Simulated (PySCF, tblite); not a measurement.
# C₈H₁₈GaNO, a cluster of ions as drawn: infrared bands, NMR shifts and interaction energy, part 2 of 4

tblite 0.8.0 and PySCF 2.14.0. Atoms count from 0, parts from 1. The steps go on from the part before.

### Step 4. Nuclear shieldings: PBE0/pcSseg-1

The job: settings as JSON, then the geometry in Å.

```
{"job": {"kind": "nmr", "xc": "PBE0", "basis": "pcSseg-1"}, "charge": 0, "multiplicity": 1, "parts": [{"atoms": "0-14", "charge": -1, "multiplicity": 1}, {"atoms": "15-28", "charge": 1, "multiplicity": 1}]}
C     -0.382233    -2.727079     2.051114
C     -0.450457    -1.571033     1.694198
Ga    -0.690457     0.314034     1.124703
C      1.357937     0.900790     0.118211
C      1.549465    -0.233847    -0.622093
C      0.946913    -0.401816    -1.985610
O      2.226668    -1.277391    -0.219255
H     -0.330402    -3.743862     2.361790
H     -0.624049     1.347424     2.280656
H     -1.680371     0.505957    -0.050234
H      2.004911     1.078678     0.969642
H      1.032496     1.796823    -0.398540
H      0.432480     0.500786    -2.310111
H      1.736110    -0.647754    -2.695547
H      0.242648    -1.235955    -1.967643
C      4.688414    -0.839703     1.882028
N      3.314593    -1.337851     2.051001
C      2.666262    -0.677018     3.193848
C      3.320428    -2.796467     2.254589
H      5.136096    -1.330368     1.018226
H      4.653123     0.235223     1.705868
H      5.290155    -1.044662     2.773054
H      2.644471    -1.196647     0.779588
H      3.185751    -0.919562     4.125927
H      2.685175     0.401292     3.039944
H      1.632093    -1.015703     3.251467
H      2.288459    -3.136984     2.334564
H      3.789413    -3.270203     1.392825
H      3.868026    -3.061830     3.164144
```

Method: GIAO PBE0/pcSseg-1 NMR shielding, non-relativistic, gas phase.

The log of the run:

```text
coarse grid: 103656 points
cycle   1  E = -2369.2009627538  dE =  3.881e-01  |g| = 1.205e+00  |ddm| = 4.694e+00
cycle   2  E = -2369.0141544081  dE =  1.868e-01  |g| = 1.588e+00  |ddm| = 1.809e+00
cycle   3  E = -2369.3665605805  dE = -3.524e-01  |g| = 3.004e-01  |ddm| = 1.252e+00
cycle   4  E = -2369.3834519227  dE = -1.689e-02  |g| = 8.361e-02  |ddm| = 2.732e-01
cycle   5  E = -2369.3845159648  dE = -1.064e-03  |g| = 1.962e-02  |ddm| = 6.815e-02
cycle   6  E = -2369.3845827296  dE = -6.676e-05  |g| = 8.587e-03  |ddm| = 2.059e-02
cycle   7  E = -2369.3845979398  dE = -1.521e-05  |g| = 3.656e-03  |ddm| = 7.840e-03
cycle   8  E = -2369.3846011379  dE = -3.198e-06  |g| = 7.676e-04  |ddm| = 2.935e-03
final grid: 221856 points
cycle   9  E = -2369.3846590749  dE =  1.983e-07  |g| = 1.540e-03  |ddm| = 4.442e-03
cycle  10  E = -2369.3846568995  dE =  2.175e-06  |g| = 3.319e-03  |ddm| = 3.502e-03
cycle  11  E = -2369.3846596651  dE = -2.766e-06  |g| = 2.736e-04  |ddm| = 2.329e-03
cycle  12  E = -2369.3846596832  dE = -1.811e-08  |g| = 3.455e-05  |ddm| = 2.250e-04
cycle  13  E = -2369.3846596834  dE = -2.392e-10  |g| = 1.160e-05  |ddm| = 3.615e-05
converged SCF energy = -2369.3846596834

GIAO shielding tensors (ppm)
atom      isotropic    diamagn.    paramagn.     s11        s22        s33       span
  0 C       84.624     264.845    -180.221     -0.870      3.570    251.172    252.042
  1 C       78.801     268.489    -189.688    -27.374    -19.324    283.101    310.475
  2 Ga    1515.738    2640.736   -1124.998   1447.629   1527.284   1572.302    124.673
  3 C      123.410     262.034    -138.624     63.067    150.862    156.302     93.235
  4 C      -16.973     257.402    -274.375   -142.779    -23.520    115.380    258.159
  5 C      159.089     251.264     -92.175    141.529    147.834    187.903     46.374
  6 O       68.983     402.307    -333.323    -51.485     -9.219    267.654    319.139
  7 H       29.833      34.716      -4.883     23.812     25.731     39.957     16.145
  8 H       27.206      31.129      -3.922     21.477     22.623     37.520     16.043
  9 H       27.414      31.467      -4.053     20.841     23.297     38.105     17.264
 10 H       28.561      37.870      -9.309     25.905     27.580     32.199      6.294
 11 H       28.337      35.310      -6.973     25.603     27.022     32.386      6.783
 12 H       29.794      32.403      -2.609     25.720     29.258     34.404      8.684
 13 H       29.565      29.347       0.218     25.534     27.570     35.591     10.057
 14 H       29.218      32.297      -3.079     25.861     28.315     33.480      7.619
 15 C      138.886     244.535    -105.649    114.203    116.630    185.826     71.623
 16 N      214.699     326.762    -112.063    200.464    220.199    223.435     22.971
 17 C      139.457     251.022    -111.565    116.808    119.749    181.813     65.005
 18 C      139.316     246.311    -106.995    115.865    118.545    183.538     67.672
 19 H       29.219      29.119       0.101     25.100     26.737     35.821     10.721
 20 H       29.230      29.863      -0.632     24.698     27.728     35.264     10.566
 21 H       29.699      26.147       3.552     26.337     26.863     35.896      9.559
 22 H       12.824      27.870     -15.046     -1.911      3.151     37.231     39.142
 23 H       29.885      30.850      -0.965     26.255     27.783     35.616      9.361
 24 H       29.249      34.378      -5.130     25.348     28.209     34.188      8.840
 25 H       27.587      33.654      -6.066     22.383     26.423     33.956     11.573
 26 H       28.347      32.516      -4.169     22.626     28.391     34.023     11.397
 27 H       29.293      30.926      -1.633     25.598     26.670     35.612     10.014
 28 H       29.918      27.724       2.194     26.597     27.237     35.921      9.323

== part 1 alone, relaxed ==
coarse grid: 58272 points
cycle   1  E = -2194.3766475742  dE =  6.121e-02  |g| = 1.274e+00  |ddm| = 3.621e+00
cycle   2  E = -2193.9411902103  dE =  4.355e-01  |g| = 1.959e+00  |ddm| = 3.300e+00
cycle   3  E = -2194.5715991416  dE = -6.304e-01  |g| = 4.372e-01  |ddm| = 2.736e+00
cycle   4  E = -2194.6076378753  dE = -3.604e-02  |g| = 8.984e-02  |ddm| = 3.916e-01
cycle   5  E = -2194.6087083232  dE = -1.070e-03  |g| = 2.596e-02  |ddm| = 7.831e-02
cycle   6  E = -2194.6088173635  dE = -1.090e-04  |g| = 8.433e-03  |ddm| = 2.417e-02
cycle   7  E = -2194.6088293835  dE = -1.202e-05  |g| = 4.894e-03  |ddm| = 1.003e-02
cycle   8  E = -2194.6088353658  dE = -5.982e-06  |g| = 9.696e-04  |ddm| = 3.842e-03
final grid: 123520 points
cycle   9  E = -2194.6088147010  dE =  3.322e-07  |g| = 1.757e-03  |ddm| = 3.406e-03
cycle  10  E = -2194.6088125630  dE =  2.138e-06  |g| = 3.662e-03  |ddm| = 4.244e-03
cycle  11  E = -2194.6088153366  dE = -2.774e-06  |g| = 2.376e-04  |ddm| = 2.953e-03
cycle  12  E = -2194.6088153502  dE = -1.366e-08  |g| = 6.129e-05  |ddm| = 2.010e-04
cycle  13  E = -2194.6088153510  dE = -7.985e-10  |g| = 1.643e-05  |ddm| = 5.150e-05
converged SCF energy = -2194.6088153510

GIAO shielding tensors (ppm)
atom      isotropic    diamagn.    paramagn.     s11        s22        s33       span
  0 C       96.160     263.088    -166.927     12.616     14.191    261.674    249.058
  1 C       73.005     262.121    -189.116    -36.564    -34.473    290.052    326.615
  2 Ga    1574.871    2634.969   -1060.099   1534.178   1575.899   1614.536     80.358
  3 C      145.283     254.312    -109.029    105.664    140.282    189.901     84.237
  4 C      -23.466     245.098    -268.564   -126.964    -45.344    101.911    228.874
  5 C      155.477     251.479     -96.002    127.063    150.065    189.303     62.240
  6 O     -241.966     402.606    -644.572   -713.505   -331.774    319.382   1032.886
  7 H       30.557      34.430      -3.873     24.920     25.163     41.588     16.667
  8 H       27.934      28.088      -0.154     21.956     23.404     38.441     16.485
  9 H       27.955      28.849      -0.894     22.148     24.019     37.698     15.550
 10 H       29.738      32.018      -2.280     26.398     28.425     34.392      7.995
 11 H       30.033      32.520      -2.487     26.290     30.055     33.754      7.464
 12 H       30.006      30.783      -0.777     26.168     30.718     33.133      6.964
 13 H       30.657      29.786       0.871     27.488     29.018     35.464      7.976
 14 H       29.029      30.814      -1.785     25.375     30.163     31.550      6.175

== part 2 alone, relaxed ==
coarse grid: 10520 points
cycle   1  E = -174.5524889167  dE =  4.730e-01  |g| = 3.664e-01  |ddm| = 2.865e+00
cycle   2  E = -174.5372264052  dE =  1.526e-02  |g| = 4.915e-01  |ddm| = 5.935e-01
cycle   3  E = -174.5835429760  dE = -4.632e-02  |g| = 3.146e-02  |ddm| = 2.599e-01
cycle   4  E = -174.5837189719  dE = -1.760e-04  |g| = 1.233e-02  |ddm| = 3.140e-02
cycle   5  E = -174.5837525562  dE = -3.358e-05  |g| = 3.541e-03  |ddm| = 1.039e-02
cycle   6  E = -174.5837556122  dE = -3.056e-06  |g| = 2.568e-04  |ddm| = 2.880e-03
final grid: 98336 points
cycle   7  E = -174.6052118338  dE = -3.175e-05  |g| = 8.105e-03  |ddm| = 1.978e-02
cycle   8  E = -174.6052110839  dE =  7.498e-07  |g| = 8.327e-03  |ddm| = 1.091e-02
cycle   9  E = -174.6052283272  dE = -1.724e-05  |g| = 4.750e-04  |ddm| = 5.669e-03
cycle  10  E = -174.6052283647  dE = -3.755e-08  |g| = 2.076e-04  |ddm| = 3.741e-04
cycle  11  E = -174.6052283727  dE = -7.970e-09  |g| = 2.843e-05  |ddm| = 1.104e-04
cycle  12  E = -174.6052283729  dE = -1.624e-10  |g| = 4.332e-06  |ddm| = 2.402e-05
converged SCF energy = -174.6052283729

GIAO shielding tensors (ppm)
atom      isotropic    diamagn.    paramagn.     s11        s22        s33       span
  0 C      138.124     249.925    -111.801    108.941    118.552    186.878     77.937
  1 N      203.114     323.156    -120.042    201.836    201.865    205.640      3.803
  2 C      138.075     249.935    -111.860    108.664    118.695    186.867     78.203
  3 C      138.142     249.933    -111.791    109.521    118.019    186.885     77.364
  4 H       28.315      29.385      -1.070     24.129     25.852     34.964     10.835
  5 H       28.345      29.420      -1.076     24.122     25.951     34.961     10.840
  6 H       28.556      30.100      -1.543     25.405     26.305     33.959      8.554
  7 H       27.359      33.097      -5.738     22.366     22.441     37.270     14.904
  8 H       28.551      30.102      -1.551     25.410     26.292     33.951      8.541
  9 H       28.339      29.414      -1.075     24.130     25.913     34.975     10.845
 10 H       28.330      29.411      -1.081     24.128     25.902     34.960     10.832
 11 H       28.326      29.402      -1.076     24.127     25.885     34.965     10.838
 12 H       28.328      29.403      -1.076     24.129     25.897     34.957     10.828
 13 H       28.567      30.108      -1.541     25.417     26.316     33.969      8.552
```

Wall time 7 min (1 thread of Intel Xeon at 2.50GHz, shared host); peak memory 1.6 GiB.

No reference compound was run at this level, so shieldings alone are listed. Each atom is listed at this fixed geometry, with no averaging over motion; a spectrum would average atoms that exchange fast.

```csv
atoms,σ (ppm)
C4,-17.0
C1,78.8
C0,84.6
C3,123.4
C15,138.9
C18,139.3
C17,139.5
C5,159.1
H22,12.82
H8,27.21
H9,27.41
H25,27.59
H11,28.34
H26,28.35
H10,28.56
H14,29.22
H19,29.22
H20,29.23
H24,29.25
H27,29.29
H13,29.57
H21,29.70
H12,29.79
H7,29.83
H23,29.88
H28,29.92
Ga2,1516
O6,69.0
N16,214.7
```

The run also stored atomic charges by several schemes (e):

```csv
atoms,Mulliken,IAO,Hirshfeld,ESP fit
C0,-0.32,-0.27,-0.13,-0.39
C1,-0.22,-0.29,-0.20,-0.24
Ga2,0.48,0.37,0.29,0.58
C3,-0.40,-0.49,-0.16,-0.89
C4,0.06,0.35,0.15,0.69
C5,-0.19,-0.44,-0.11,-0.62
O6,-0.43,-0.47,-0.18,-0.50
C15,-0.11,-0.31,-0.06,-0.46
N16,-0.69,-0.17,-0.01,0.39
C17,-0.13,-0.31,-0.06,-0.32
C18,-0.13,-0.31,-0.06,-0.44
```

Mayer bond orders: C0–C1 2.66, C1–Ga2 0.67, Ga2–C3 0.37, C3–C4 1.47, C4–C5 1.04, C4–O6 1.31, C15–N16 0.94, N16–C17 0.92, N16–C18 0.94.

### Step 5. Counterpoise and decomposition: PBE0-D3(BJ)/def2-SVP

Same as in step 4 but for these lines:

```diff
@@ -1,2 +1,2 @@
-{"job": {"kind": "nmr", "xc": "PBE0", "basis": "pcSseg-1"}, "charge": 0, "multiplicity": 1, "parts": [{"atoms": "0-14", "charge": -1, "multiplicity": 1}, {"atoms": "15-28", "charge": 1, "multiplicity": 1}]}
+{"job": {"kind": "inter", "xc": "PBE0", "basis": "def2-SVP", "disp": "d3bj", "pairs": false}, "charge": 0, "multiplicity": 1, "parts": [{"atoms": "0-14", "charge": -1, "multiplicity": 1}, {"atoms": "15-28", "charge": 1, "multiplicity": 1}]}
 C     -0.382233    -2.727079     2.051114
```

With the program's defaults for keys left out, this is: PBE0-D3(BJ)/def2-SVP interaction energy, counterpoise and uncorrected, gas phase.

The log of the run:

```text
part 1, own basis, geometry of the cluster
coarse grid: 58272 points
cycle   1  E = -2194.1348130636  dE =  8.224e-02  |g| = 1.025e+00  |ddm| = 4.124e+00
cycle   2  E = -2191.7790691294  dE =  2.356e+00  |g| = 2.830e+00  |ddm| = 7.565e+00
cycle   3  E = -2194.2730487113  dE = -2.494e+00  |g| = 5.805e-01  |ddm| = 7.352e+00
cycle   4  E = -2194.3549459271  dE = -8.190e-02  |g| = 1.800e-01  |ddm| = 8.677e-01
cycle   5  E = -2194.3571078724  dE = -2.162e-03  |g| = 1.588e-01  |ddm| = 2.992e-01
cycle   6  E = -2194.3632477371  dE = -6.140e-03  |g| = 3.684e-02  |ddm| = 1.448e-01
cycle   7  E = -2194.3635866234  dE = -3.389e-04  |g| = 1.291e-02  |ddm| = 4.760e-02
cycle   8  E = -2194.3636246601  dE = -3.804e-05  |g| = 3.692e-03  |ddm| = 1.625e-02
cycle   9  E = -2194.3636279556  dE = -3.295e-06  |g| = 1.036e-03  |ddm| = 7.873e-03
final grid: 123520 points
cycle  10  E = -2194.3636931493  dE =  5.559e-07  |g| = 2.033e-03  |ddm| = 4.619e-03
cycle  11  E = -2194.3636899450  dE =  3.204e-06  |g| = 4.455e-03  |ddm| = 7.082e-03
cycle  12  E = -2194.3636940150  dE = -4.070e-06  |g| = 2.085e-04  |ddm| = 5.101e-03
cycle  13  E = -2194.3636940259  dE = -1.094e-08  |g| = 4.539e-05  |ddm| = 3.046e-04
cycle  14  E = -2194.3636940264  dE = -5.102e-10  |g| = 1.601e-05  |ddm| = 5.551e-05
converged SCF energy = -2194.3636940264

part 2, own basis, geometry of the cluster
coarse grid: 10520 points
cycle   1  E = -174.3753538620  dE =  3.664e-01  |g| = 3.998e-01  |ddm| = 3.276e+00
cycle   2  E = -174.3542092348  dE =  2.114e-02  |g| = 5.451e-01  |ddm| = 7.527e-01
cycle   3  E = -174.4137274970  dE = -5.952e-02  |g| = 6.987e-02  |ddm| = 3.743e-01
cycle   4  E = -174.4149531347  dE = -1.226e-03  |g| = 2.519e-02  |ddm| = 8.467e-02
cycle   5  E = -174.4151215746  dE = -1.684e-04  |g| = 4.401e-03  |ddm| = 2.357e-02
cycle   6  E = -174.4151266207  dE = -5.046e-06  |g| = 6.548e-04  |ddm| = 5.123e-03
final grid: 98336 points
cycle   7  E = -174.4384503035  dE = -2.835e-05  |g| = 7.507e-03  |ddm| = 2.341e-02
cycle   8  E = -174.4384475930  dE =  2.710e-06  |g| = 8.182e-03  |ddm| = 1.366e-02
cycle   9  E = -174.4384648757  dE = -1.728e-05  |g| = 1.183e-03  |ddm| = 7.369e-03
cycle  10  E = -174.4384651842  dE = -3.085e-07  |g| = 1.660e-04  |ddm| = 8.604e-04
cycle  11  E = -174.4384651899  dE = -5.714e-09  |g| = 3.737e-05  |ddm| = 1.703e-04
cycle  12  E = -174.4384651903  dE = -3.504e-10  |g| = 4.287e-06  |ddm| = 3.913e-05
converged SCF energy = -174.4384651903

part 1, own basis, relaxed alone
coarse grid: 58272 points
cycle   1  E = -2194.1915881229  dE =  6.921e-02  |g| = 9.648e-01  |ddm| = 4.120e+00
cycle   2  E = -2193.7811522739  dE =  4.104e-01  |g| = 1.714e+00  |ddm| = 5.009e+00
cycle   3  E = -2194.3681277325  dE = -5.870e-01  |g| = 2.929e-01  |ddm| = 4.164e+00
cycle   4  E = -2194.3865272755  dE = -1.840e-02  |g| = 6.936e-02  |ddm| = 3.396e-01
cycle   5  E = -2194.3873495313  dE = -8.223e-04  |g| = 2.588e-02  |ddm| = 7.853e-02
cycle   6  E = -2194.3874673516  dE = -1.178e-04  |g| = 1.110e-02  |ddm| = 2.910e-02
cycle   7  E = -2194.3874970594  dE = -2.971e-05  |g| = 3.889e-03  |ddm| = 1.333e-02
cycle   8  E = -2194.3875005488  dE = -3.489e-06  |g| = 7.244e-04  |ddm| = 4.305e-03
final grid: 123520 points
cycle   9  E = -2194.3874950478  dE =  9.710e-08  |g| = 1.208e-03  |ddm| = 3.561e-03
cycle  10  E = -2194.3874942032  dE =  8.447e-07  |g| = 2.396e-03  |ddm| = 3.659e-03
cycle  11  E = -2194.3874953464  dE = -1.143e-06  |g| = 1.354e-04  |ddm| = 2.614e-03
cycle  12  E = -2194.3874953509  dE = -4.501e-09  |g| = 2.133e-05  |ddm| = 1.592e-04
cycle  13  E = -2194.3874953509  dE = -5.821e-11  |g| = 1.488e-05  |ddm| = 2.891e-05
converged SCF energy = -2194.3874953509

part 2, own basis, relaxed alone
coarse grid: 10520 points
cycle   1  E = -174.4517844344  dE =  4.473e-01  |g| = 3.576e-01  |ddm| = 3.300e+00
cycle   2  E = -174.4370378838  dE =  1.475e-02  |g| = 4.735e-01  |ddm| = 6.891e-01
cycle   3  E = -174.4823216543  dE = -4.528e-02  |g| = 2.833e-02  |ddm| = 3.154e-01
cycle   4  E = -174.4824840020  dE = -1.623e-04  |g| = 9.894e-03  |ddm| = 3.297e-02
cycle   5  E = -174.4825059845  dE = -2.198e-05  |g| = 3.249e-03  |ddm| = 1.095e-02
cycle   6  E = -174.4825086579  dE = -2.673e-06  |g| = 2.576e-04  |ddm| = 3.205e-03
final grid: 98336 points
cycle   7  E = -174.5033657684  dE = -2.949e-05  |g| = 7.753e-03  |ddm| = 2.217e-02
cycle   8  E = -174.5033654715  dE =  2.969e-07  |g| = 7.882e-03  |ddm| = 1.363e-02
cycle   9  E = -174.5033814847  dE = -1.601e-05  |g| = 4.566e-04  |ddm| = 6.959e-03
cycle  10  E = -174.5033815225  dE = -3.784e-08  |g| = 1.781e-04  |ddm| = 4.114e-04
cycle  11  E = -174.5033815287  dE = -6.153e-09  |g| = 2.464e-05  |ddm| = 1.283e-04
cycle  12  E = -174.5033815288  dE = -1.299e-10  |g| = 3.943e-06  |ddm| = 2.533e-05
converged SCF energy = -174.5033815288

cluster
final grid: 221856 points
cycle   1  E = -2369.0553304901  dE = -1.936e-01  |g| = 1.798e-01  |ddm| = 1.912e+00
cycle   2  E = -2369.0572198518  dE = -1.889e-03  |g| = 1.938e-01  |ddm| = 4.954e-01
cycle   3  E = -2369.0650868284  dE = -7.867e-03  |g| = 6.455e-02  |ddm| = 2.339e-01
cycle   4  E = -2369.0658439718  dE = -7.571e-04  |g| = 1.451e-02  |ddm| = 6.100e-02
cycle   5  E = -2369.0658782006  dE = -3.423e-05  |g| = 9.881e-03  |ddm| = 2.439e-02
cycle   6  E = -2369.0659008529  dE = -2.265e-05  |g| = 2.999e-03  |ddm| = 1.066e-02
cycle   7  E = -2369.0659028348  dE = -1.982e-06  |g| = 1.036e-03  |ddm| = 3.226e-03
cycle   8  E = -2369.0659031078  dE = -2.730e-07  |g| = 2.623e-04  |ddm| = 1.094e-03
cycle   9  E = -2369.0659031236  dE = -1.580e-08  |g| = 6.311e-05  |ddm| = 2.804e-04
cycle  10  E = -2369.0659031245  dE = -8.904e-10  |g| = 1.658e-05  |ddm| = 8.695e-05
converged SCF energy = -2369.0659031245

part 1 in the basis of the cluster
final grid: 221856 points
cycle   1  E = -2194.3702051619  dE = -6.527e-03  |g| = 2.465e-02  |ddm| = 5.947e-01
cycle   2  E = -2194.3700239710  dE =  1.812e-04  |g| = 4.295e-02  |ddm| = 1.018e-01
cycle   3  E = -2194.3703965359  dE = -3.726e-04  |g| = 6.769e-03  |ddm| = 5.515e-02
cycle   4  E = -2194.3704050610  dE = -8.525e-06  |g| = 3.033e-03  |ddm| = 9.167e-03
cycle   5  E = -2194.3704075015  dE = -2.440e-06  |g| = 7.735e-04  |ddm| = 4.379e-03
cycle   6  E = -2194.3704076306  dE = -1.292e-07  |g| = 3.288e-04  |ddm| = 8.907e-04
cycle   7  E = -2194.3704076600  dE = -2.938e-08  |g| = 6.383e-05  |ddm| = 3.969e-04
cycle   8  E = -2194.3704076610  dE = -1.000e-09  |g| = 2.992e-05  |ddm| = 9.704e-05
converged SCF energy = -2194.3704076610

part 2 in the basis of the cluster
final grid: 221856 points
cycle   1  E = -174.4391344723  dE = -6.784e-04  |g| = 1.922e-03  |ddm| = 1.839e-01
cycle   2  E = -174.4391361318  dE = -1.660e-06  |g| = 6.983e-04  |ddm| = 7.850e-03
cycle   3  E = -174.4391360978  dE =  3.405e-08  |g| = 8.329e-04  |ddm| = 1.140e-03
cycle   4  E = -174.4391362460  dE = -1.482e-07  |g| = 8.247e-05  |ddm| = 5.965e-04
cycle   5  E = -174.4391362477  dE = -1.759e-09  |g| = 1.751e-05  |ddm| = 9.040e-05
cycle   6  E = -174.4391362478  dE = -7.498e-11  |g| = 3.240e-06  |ddm| = 1.741e-05
converged SCF energy = -174.4391362478

Interaction energy (kcal/mol)
  counterpoise     -165.193
  uncorrected      -169.843
  dispersion part    -4.325
  deformation        55.155
  binding          -110.038

Decomposition of the uncorrected value (kcal/mol)
  electrostatic    -153.220
  Pauli             115.807
  orbital          -128.105
  dispersion         -4.325

Charge of each part in the cluster: -0.648 0.648
```

It took 6.5 min on 1 thread of Intel Xeon at 2.50GHz, shared host; peak memory 1.1 GiB.

Contacts at this geometry (a selection, picked against the atoms' radii; other short pairs can be missing):

```csv
atoms,distance (Å),kind (by distance and angle),angle (°)
O6···H22,1.09,bonding distance,–
```

The decomposition goes in steps from the parts' own densities: electrostatics between them unchanged, then the rise on making their orbitals orthogonal (called Pauli here; it holds the exchange-correlation between the parts too, so it can be small or negative at long range), then orbital relaxation, then the dispersion term. Charges of the parts share the cluster's density out in proportion to the parts' own densities.

The SCF energies in the log hold no dispersion term; the tabulated energies do.

The parts:

```csv
part,SMILES,deformation (kcal/mol),HOMO alone (eV),charge in the cluster (e)
1,C#[C][GaH2-][CH2]C(C)=O,14.62,-2.34,-0.648
2,C[NH+](C)C,40.53,-16.30,0.648
```

1.02 electrons are displaced on forming the cluster; the change lies nearest to N16 15 %; O6 12 %; H22 11 %.

At this geometry H22 has moved to O6 of another part (1.09 Å), so this energy is mostly that of cutting a chemical bond between strained fragments, not an intermolecular interaction.

(Part 2 of 4 ends here.)
